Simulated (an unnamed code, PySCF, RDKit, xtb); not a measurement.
# Isomers of GaSiH4Cl3O, a sample narrowed down, part 2 of 2

Which of a sample of isomers of GaSiH4Cl3O is the most stable in the gas at 298.15 K, and what are its properties? The sample is small against all isomers, and the most stable one of this formula need not be in it.

xtb, the unnamed code and PySCF; isolated molecules. Earlier steps stand in the parts before.

## Step 12: c582d at CCSD(T)/def2-SVP

Input file input.yaml:

```yaml
crystal:
  periodic: [false, false, false]
  atoms:
    - {symbol: Cl, position_ang: [1.985646, -1.898693, -0.812180]}
    - {symbol: Cl, position_ang: [1.792992, 3.915809, -0.528722]}
    - {symbol: Cl, position_ang: [-1.433326, 2.201072, -0.595323]}
    - {symbol: Ga, position_ang: [0.371405, 2.667015, 0.549559]}
    - {symbol: O, position_ang: [1.360376, 0.932812, -0.044212]}
    - {symbol: Si, position_ang: [0.566052, -0.412608, -0.757689]}
    - {symbol: H, position_ang: [0.171871, -0.107175, -2.147835]}
    - {symbol: H, position_ang: [-0.511765, -0.770708, 0.181997]}
    - {symbol: H, position_ang: [2.173663, 1.243885, -0.475400]}
    - {symbol: H, position_ang: [0.313006, 2.674948, 2.097629]}
basis:
  gaussian:
    orbitals: def2-SVP
correlation:
  method: ccsd_t
  frozen_orbitals: {O: 1, H: 0, Ga: 9, Si: 5, Cl: 5}
```

The run is started by

```sh
$ dft run input.yaml --threads 2 --pin off --max-ram 6090MiB --events-out events.jsonl --progress --plain --runs-dir runs
```

What it wrote, shortened:

```text
Warning: RAYON_NUM_THREADS=2 ignored (pool sized by the plan → 2); use --threads N
Functional definition: HF
  name "HF"
[...]
1298 factors; integrals over basis functions are off by at most 1.3e-3 eV
[...]
mean field -99791.66271557 eV, -3667.2759635788 hartree, gradient 2.3e-6 eV, S^2 0.000000; 0 other end points of the search recorded, 0 dependent functions left out
30 core orbitals not correlated: weight in the atoms' cores, before any rotation towards them, 1.000 or more for the frozen orbitals, at most 0.000 for the correlated occupied ones
reference -99791.66271557 eV, -3667.2759635788 hartree; 24, 24 occupied and 84, 84 virtual orbitals, 1298 factors
second order -24.40224729 eV of doubles, -0.00000000 eV of singles
cycle   1  -24.99644046 eV  change   -5.9e-1 eV  update   1.1e-1
[...]
cycle   8  -25.73571920 eV  change   -8.0e-6 eV  update   2.7e-5
perturbative correction -0.61027363 eV, -0.0224271424 hartree
Total energy: -99818.00870841 eV, -3668.2441609575 hartree
```

Wall time 33 s (2 threads of AMD EPYC 7R43 (Zen 3), shared host); peak memory 0.82 GiB.

## Step 13: Putting it together

Energies in kcal/mol from c724b; G adds the thermal terms to the CCSD(T)/def2-SVP + MP2/def2-TZVPP - MP2/def2-SVP energy.

| label | SMILES | spin | PBE0-D4/def2-SVP | HF/def2-SVP | MP2/def2-SVP | CCSD(T)/def2-SVP + MP2/def2-TZVPP - MP2/def2-SVP | G | share at equilibrium | T1 |
| --- | --- | --- | --- | --- | --- | --- | --- | --- | --- |
| c724b | [SiH3][OH+][Ga-]([Cl])([Cl])[Cl] | singlet | 0.0 | 0.0 | 0.0 | 0.0 | 0.0 | 99.6 % | 0.010 |
| c582d | Cl[SiH2][OH+][GaH-]([Cl])[Cl] | singlet | 4.3 | 8.3 | 7.6 | 3.7 | 3.5 | 0.3 % | 0.010 |
| c582a | Cl[SiH2][OH+][GaH-]([Cl])[Cl] | singlet | 5.3 | 9.3 | 8.2 | 4.4 | 4.1 | 0.1 % | 0.010 |
| c582b | Cl[SiH2][OH+][GaH-]([Cl])[Cl] | singlet | 6.2 | 10.0 | 9.1 | 5.2 | 5.9 | < 0.1 % | 0.010 |

Lowest found: c724b, `[SiH3][OH+][Ga-]([Cl])([Cl])[Cl]`, a singlet. Bond lengths: Cl1–Ga4 2.160 Å, Cl2–Ga4 2.143 Å, Cl3–Ga4 2.161 Å, Ga4–O5 2.033 Å, O5–Si6 1.732 Å, Si6–H7 1.479 Å, Si6–H8 1.488 Å, Si6–H9 1.484 Å, O5–H10 0.969 Å. Some angles: Cl1–Ga4–Cl2 118.3°, Cl1–Ga4–Cl3 118.2°, Cl1–Ga4–O5 94.7°, Cl2–Ga4–Cl3 116.6°, Cl2–Ga4–O5 104.4°, Cl3–Ga4–O5 97.3°, Ga4–O5–Si6 126.1°, Ga4–O5–H10 108.3°, Si6–O5–H10 118.9°, O5–Si6–H7 104.7°.

```xyz
10

Cl    3.3937   -0.5502    2.9607
Cl    2.7847   -0.7821   -0.6761
Cl    0.1825   -1.8690    1.6603
Ga    2.0046   -0.7588    1.3201
O     1.2159    1.1030    1.5328
Si   -0.4358    1.5475    1.2623
H    -0.8028    0.8742   -0.0024
H    -0.4219    3.0295    1.1343
H    -1.2612    1.1276    2.4216
H     1.7207    1.5711    2.2150
```

## Step 14: Density, orbitals and dipole (PBE0/def2-SVPD)

Input file input.yaml:

```yaml
basis:
  gaussian: {orbitals: def2-SVPD}
crystal:
  periodic: [false, false, false]
  atoms:
    - {symbol: Cl, position_ang: [3.393718, -0.550195, 2.960695]}
    - {symbol: Cl, position_ang: [2.784707, -0.782068, -0.676059]}
    - {symbol: Cl, position_ang: [0.182499, -1.868971, 1.660279]}
    - {symbol: Ga, position_ang: [2.004591, -0.758810, 1.320073]}
    - {symbol: O, position_ang: [1.215944, 1.103015, 1.532846]}
    - {symbol: Si, position_ang: [-0.435825, 1.547452, 1.262317]}
    - {symbol: H, position_ang: [-0.802847, 0.874196, -0.002405]}
    - {symbol: H, position_ang: [-0.421931, 3.029524, 1.134260]}
    - {symbol: H, position_ang: [-1.261240, 1.127575, 2.421560]}
    - {symbol: H, position_ang: [1.720731, 1.571103, 2.214967]}
hamiltonian: {xc: {name: PBE0}}
output: {forces: true, orbitals: {seedname: orbitals}}
```

The run is started by

```sh
$ dft run input.yaml --threads 2 --pin off --max-ram 6090MiB --events-out events.jsonl --progress --plain --runs-dir runs
```

What it wrote, shortened:

```text
Warning: RAYON_NUM_THREADS=2 ignored (pool sized by the plan → 2); use --threads N
[... 2 set-up lines as earlier in the session ...]
[...]
1863 factors; integrals over basis functions are off by at most 8.1e-4 eV
[...]
mean field -99895.43473639 eV, -3671.0895150048 hartree, gradient 5.5e-5 eV, S^2 0.000000; 0 other end points of the search recorded, 0 dependent functions left out
[...]
Atom 5 at    -0.435825     1.547452     1.262317 Å, force    -0.240533     0.124626    -0.051441 eV/Å
Atom 6 at    -0.802847     0.874196    -0.002405 Å, force     0.027039    -0.015229     0.005872 eV/Å
Atom 7 at    -0.421931     3.029524     1.134260 Å, force     0.019938    -0.005117     0.002866 eV/Å
Atom 8 at    -1.261240     1.127575     2.421560 Å, force     0.031622    -0.020168    -0.000261 eV/Å
Atom 9 at     1.720731     1.571103     2.214967 Å, force    -0.062260    -0.025909    -0.088738 eV/Å
Dipole moment:    -0.555908     0.927925     0.173713 e Å
```

It took 12 s on 2 threads of AMD EPYC 7R43 (Zen 3), shared host; peak memory 0.76 GiB.

## Step 15: Electronic excitations (TD-PBE0/def2-SVPD)

An in-house driver calls PySCF's response routines at TD-PBE0/def2-SVPD; it has no typed input.

What it wrote:

```text
coarse grid: 47848 points
cycle   1  E = -3670.9714803821  dE = -1.900e-01  |g| = 8.070e-01  |ddm| = 4.592e+00
cycle   2  E = -3670.8743697348  dE =  9.711e-02  |g| = 1.126e+00  |ddm| = 2.704e+00
cycle   3  E = -3671.0882846244  dE = -2.139e-01  |g| = 7.234e-02  |ddm| = 1.465e+00
cycle   4  E = -3671.0893606453  dE = -1.076e-03  |g| = 3.579e-02  |ddm| = 1.511e-01
cycle   5  E = -3671.0895888896  dE = -2.282e-04  |g| = 1.155e-02  |ddm| = 4.967e-02
cycle   6  E = -3671.0896151946  dE = -2.631e-05  |g| = 1.345e-03  |ddm| = 2.131e-02
cycle   7  E = -3671.0896155949  dE = -4.003e-07  |g| = 2.723e-04  |ddm| = 2.931e-03
final grid: 93152 points
cycle   8  E = -3671.0895369122  dE = -6.412e-08  |g| = 2.658e-04  |ddm| = 4.424e-03
cycle   9  E = -3671.0895369106  dE =  1.570e-09  |g| = 2.857e-04  |ddm| = 8.400e-04
cycle  10  E = -3671.0895369321  dE = -2.146e-08  |g| = 4.139e-05  |ddm| = 4.703e-04
cycle  11  E = -3671.0895369324  dE = -3.238e-10  |g| = 8.730e-06  |ddm| = 5.859e-05
converged SCF energy = -3671.0895369324

Static polarisability (au): isotropic 98.921, principal 93.808 99.467 103.487

Singlet excitations
state   eV       nm        f      main configurations
  1   6.2572    198.1   0.00139   H->L 0.87, H->L+1 0.11
  2   6.4660    191.7   0.00654   H-1->L 0.87, H-1->L+1 0.10
  3   6.5686    188.8   0.02670   H-2->L 0.82, H-4->L 0.09
  4   6.6977    185.1   0.02868   H-4->L 0.46, H-3->L 0.33, H-2->L 0.08
  5   6.7251    184.4   0.04998   H-3->L 0.52, H-4->L 0.31
  6   6.9302    178.9   0.00097   H->L+1 0.85, H->L 0.11
  7   6.9798    177.6   0.13107   H-5->L 0.86, H-5->L+1 0.12
  8   7.2471    171.1   0.02821   H-1->L+1 0.77, H-1->L 0.09

Triplet excitations (Tamm-Dancoff, eV): 5.9864 6.1849 6.2621
```

The roots found:

| excited state | energy (eV) | strength |
| --- | --- | --- |
| 1 | 6.257 | 0.0014 |
| 2 | 6.466 | 0.0065 |
| 3 | 6.569 | 0.0267 |
| 4 | 6.698 | 0.0287 |
| 5 | 6.725 | 0.0500 |
| 6 | 6.930 | 0.0010 |
| 7 | 6.980 | 0.1311 |
| 8 | 7.247 | 0.0282 |

## Step 16: NMR shieldings (GIAO PBE0/pcSseg-1)

An in-house driver calls PySCF's response routines at GIAO PBE0/pcSseg-1; it has no typed input.

What it wrote:

```text
coarse grid: 47848 points
cycle   1  E = -3671.4377607685  dE = -1.774e-01  |g| = 1.213e+00  |ddm| = 3.104e+00
cycle   2  E = -3671.2821503926  dE =  1.556e-01  |g| = 1.585e+00  |ddm| = 1.702e+00
cycle   3  E = -3671.6097190145  dE = -3.276e-01  |g| = 1.013e-01  |ddm| = 1.073e+00
cycle   4  E = -3671.6114247942  dE = -1.706e-03  |g| = 5.147e-02  |ddm| = 1.135e-01
cycle   5  E = -3671.6118459601  dE = -4.212e-04  |g| = 1.326e-02  |ddm| = 3.652e-02
cycle   6  E = -3671.6118774837  dE = -3.152e-05  |g| = 2.383e-03  |ddm| = 1.221e-02
cycle   7  E = -3671.6118786785  dE = -1.195e-06  |g| = 4.313e-04  |ddm| = 2.510e-03
final grid: 93152 points
cycle   8  E = -3671.6117870091  dE = -5.550e-08  |g| = 5.323e-04  |ddm| = 1.510e-03
cycle   9  E = -3671.6117869554  dE =  5.368e-08  |g| = 7.573e-04  |ddm| = 1.264e-03
cycle  10  E = -3671.6117870786  dE = -1.232e-07  |g| = 9.154e-05  |ddm| = 6.969e-04
cycle  11  E = -3671.6117870797  dE = -1.075e-09  |g| = 9.924e-06  |ddm| = 5.914e-05
cycle  12  E = -3671.6117870797  dE = -1.273e-11  |g| = 5.085e-06  |ddm| = 1.023e-05
converged SCF energy = -3671.6117870797

GIAO shielding tensors (ppm)
atom      isotropic    diamagn.    paramagn.     s11        s22        s33       span
  0 Cl     918.574    1147.489    -228.915    822.588    876.040   1057.095    234.508
  1 Cl     917.804    1149.052    -231.248    834.794    862.338   1056.280    221.485
  2 Cl     911.958    1149.844    -237.887    838.434    862.207   1035.233    196.799
  3 Ga    1470.502    2638.475   -1167.973   1220.517   1567.574   1623.415    402.898
  4 O      285.161     396.900    -111.739    234.294    288.984    332.205     97.911
  5 Si     367.656     878.200    -510.545    326.573    341.549    434.845    108.271
  6 H       26.017      30.077      -4.060     22.138     25.445     30.468      8.330
  7 H       26.260      28.070      -1.810     22.487     24.128     32.165      9.677
  8 H       26.081      28.432      -2.351     22.119     24.839     31.286      9.167
  9 H       29.055      30.426      -1.371     18.324     27.624     41.218     22.894
```

Isotropic shieldings, averaged over atoms that the bond graph makes equivalent (absolute, not shifts):

| atoms | shielding (ppm) |
| --- | --- |
| Cl1, Cl2, Cl3 | 916.1 |
| Ga4 | 1470.5 |
| O5 | 285.2 |
| Si6 | 367.7 |
| H7, H8, H9 | 26.12 |
| H10 | 29.05 |

## Step 17: The cation at the same geometry (PBE0/def2-SVPD)

Input file input.yaml:

```yaml
crystal:
  periodic: [false, false, false]
  atoms:
    - symbol: Cl
      position_ang: [3.393718, -0.550195, 2.960695]
    - symbol: Cl
      position_ang: [2.784707, -0.782068, -0.676059]
    - symbol: Cl
      position_ang: [0.182499, -1.868971, 1.660279]
    - symbol: Ga
      position_ang: [2.004591, -0.758810, 1.320073]
    - symbol: O
      position_ang: [1.215944, 1.103015, 1.532846]
    - symbol: Si
      position_ang: [-0.435825, 1.547452, 1.262317]
    - symbol: H
      position_ang: [-0.802847, 0.874196, -0.002405]
    - symbol: H
      position_ang: [-0.421931, 3.029524, 1.134260]
    - symbol: H
      position_ang: [-1.261240, 1.127575, 2.421560]
    - symbol: H
      position_ang: [1.720731, 1.571103, 2.214967]
basis:
  gaussian: {orbitals: def2-SVPD}
total_charge: 1
hamiltonian: {xc: {name: PBE0}}
magnetization: {spin_polarized: true, initial_magnetization: 1}
```

The run is started by

```sh
$ dft run input.yaml --threads 2 --pin off --max-ram 6090MiB --events-out events.jsonl --progress --plain --runs-dir runs
```

What it wrote, shortened:

```text
Warning: RAYON_NUM_THREADS=2 ignored (pool sized by the plan → 2); use --threads N
[... 2 set-up lines as earlier in the session ...]
[...]
1863 factors; integrals over basis functions are off by at most 8.1e-4 eV
[...]
mean field -99884.66460486 eV, -3670.6937199712 hartree, gradient 1.3e-5 eV, S^2 0.754746; 8 other end points of the search recorded, 0 dependent functions left out
reference -99884.66465504 eV, -3670.6937218152 hartree; 54, 53 occupied and 144, 145 virtual orbitals, 1863 factors
Total energy: -99884.66465504 eV, -3670.6937218152 hartree
```

Run time: 85 s. Hardware: 2 threads of AMD EPYC 7R43 (Zen 3), shared host; peak memory 1.1 GiB.

Difference from the parent: 10.77 eV.

## Step 18: The anion at the same geometry (PBE0/def2-SVPD)

Input file input.yaml:

```yaml
crystal:
  periodic: [false, false, false]
  atoms:
    - {symbol: Cl, position_ang: [3.393718, -0.550195, 2.960695]}
    - {symbol: Cl, position_ang: [2.784707, -0.782068, -0.676059]}
    - {symbol: Cl, position_ang: [0.182499, -1.868971, 1.660279]}
    - {symbol: Ga, position_ang: [2.004591, -0.758810, 1.320073]}
    - {symbol: O, position_ang: [1.215944, 1.103015, 1.532846]}
    - {symbol: Si, position_ang: [-0.435825, 1.547452, 1.262317]}
    - {symbol: H, position_ang: [-0.802847, 0.874196, -0.002405]}
    - {symbol: H, position_ang: [-0.421931, 3.029524, 1.134260]}
    - {symbol: H, position_ang: [-1.261240, 1.127575, 2.421560]}
    - {symbol: H, position_ang: [1.720731, 1.571103, 2.214967]}
basis:
  gaussian:
    orbitals: def2-SVPD
total_charge: -1
magnetization:
  spin_polarized: true
  initial_magnetization: 1
hamiltonian:
  xc: pbe0
scf:
  lower_state_search: off
```

The run is started by

```sh
$ dft run input.yaml --threads 2 --pin off --max-ram 6090MiB --events-out events.jsonl --progress --plain --runs-dir runs
```

What it wrote, shortened:

```text
Warning: RAYON_NUM_THREADS=2 ignored (pool sized by the plan → 2); use --threads N
[... 2 set-up lines as earlier in the session ...]
[...]
1863 factors; integrals over basis functions are off by at most 8.1e-4 eV
[...]
mean field -99895.57354630 eV, -3671.0946161747 hartree, gradient 6.4e-6 eV, S^2 0.751533; 0 other end points of the search recorded, 0 dependent functions left out
reference -99895.57358924 eV, -3671.0946177530 hartree; 55, 54 occupied and 143, 144 virtual orbitals, 1863 factors
Total energy: -99895.57358924 eV, -3671.0946177530 hartree
Checks for a lower state left out: stability, starts, cluster_reference, orbital_swaps, neighbouring_geometries, increment
```

Run time: 22 s. Hardware: 2 threads of AMD EPYC 7R43 (Zen 3), shared host; peak memory 0.81 GiB.

Parent less the species with the added electron: 0.14 eV.

## Step 19: The triplet at the same geometry (PBE0/def2-SVPD)

Changes to input.yaml since step 18:

```diff
@@ -16,9 +16,6 @@
     orbitals: def2-SVPD
-total_charge: -1
 magnetization:
   spin_polarized: true
-  initial_magnetization: 1
+  initial_magnetization: 2
 hamiltonian:
-  xc: pbe0
-scf:
-  lower_state_search: off
+  xc: {name: PBE0}
```

The run is started by

```sh
$ dft run input.yaml --threads 2 --pin off --max-ram 6090MiB --events-out events.jsonl --progress --plain --runs-dir runs
```

What it wrote, shortened:

```text
Warning: RAYON_NUM_THREADS=2 ignored (pool sized by the plan → 2); use --threads N
[... 2 set-up lines as earlier in the session ...]
[...]
1863 factors; integrals over basis functions are off by at most 8.1e-4 eV
[...]
mean field -99889.26085627 eV, -3670.8626290950 hartree, gradient 1.2e-5 eV, S^2 2.005407; 7 other end points of the search recorded, 0 dependent functions left out
reference -99889.26090303 eV, -3670.8626308135 hartree; 55, 53 occupied and 143, 145 virtual orbitals, 1863 factors
Total energy: -99889.26090303 eV, -3670.8626308135 hartree
```

Wall time 66 s (2 threads of AMD EPYC 7R43 (Zen 3), shared host); peak memory 1.1 GiB.

It lies 6.17 eV above the singlet.

## Step 20: Outcome

This closing draws on all 2 parts.

| quantity | value |
| --- | --- |
| lowest structure found | [SiH3][OH+][Ga-]([Cl])([Cl])[Cl], singlet |
| next finalist | Cl[SiH2][OH+][GaH-]([Cl])[Cl], singlet, 3.5 kcal/mol higher in G |
| share at equilibrium, among the finalists | 99.6 % |
| funnel | 21 starts, 18 minima at GFN2-xTB, 6 screening runs, 2 rescued, 4 relaxed, 4 ranked |
| dipole moment (PBE0/def2-SVPD) | 5.26 D |
| HOMO energy (PBE0/def2-SVPD) | -8.86 eV |
| LUMO energy (PBE0/def2-SVPD) | -1.48 eV |
| HOMO–LUMO gap (PBE0/def2-SVPD) | 7.38 eV |
| lowest excitation (TD-PBE0/def2-SVPD) | 6.26 eV (f = 0.001) |
| strongest of the states computed, same level | 6.98 eV (f = 0.131) |
| lowest triplet excitation, same level, Tamm-Dancoff | 5.99 eV |
| vertical ionisation energy | 10.77 eV |
| vertical electron affinity | 0.14 eV |
| vertical triplet less singlet | +6.17 eV |

In words: The lowest structure found is `[SiH3][OH+][Ga-]([Cl])([Cl])[Cl]`. Among the finalists first place is clear (3.5 kcal/mol); structures outside the list aren't covered. PBE0-D4/def2-SVP, HF/def2-SVP and MP2/def2-SVP already put its bonding pattern lowest among the structures in one piece. One minimum inside the window was never screened. The search is not exhaustive (a finite list of starts, one conformer a finalist), so a lower isomer can't be ruled out. Only 9 drawn patterns were tried, so whole families of isomers are missing, and the result ranks this sample alone.
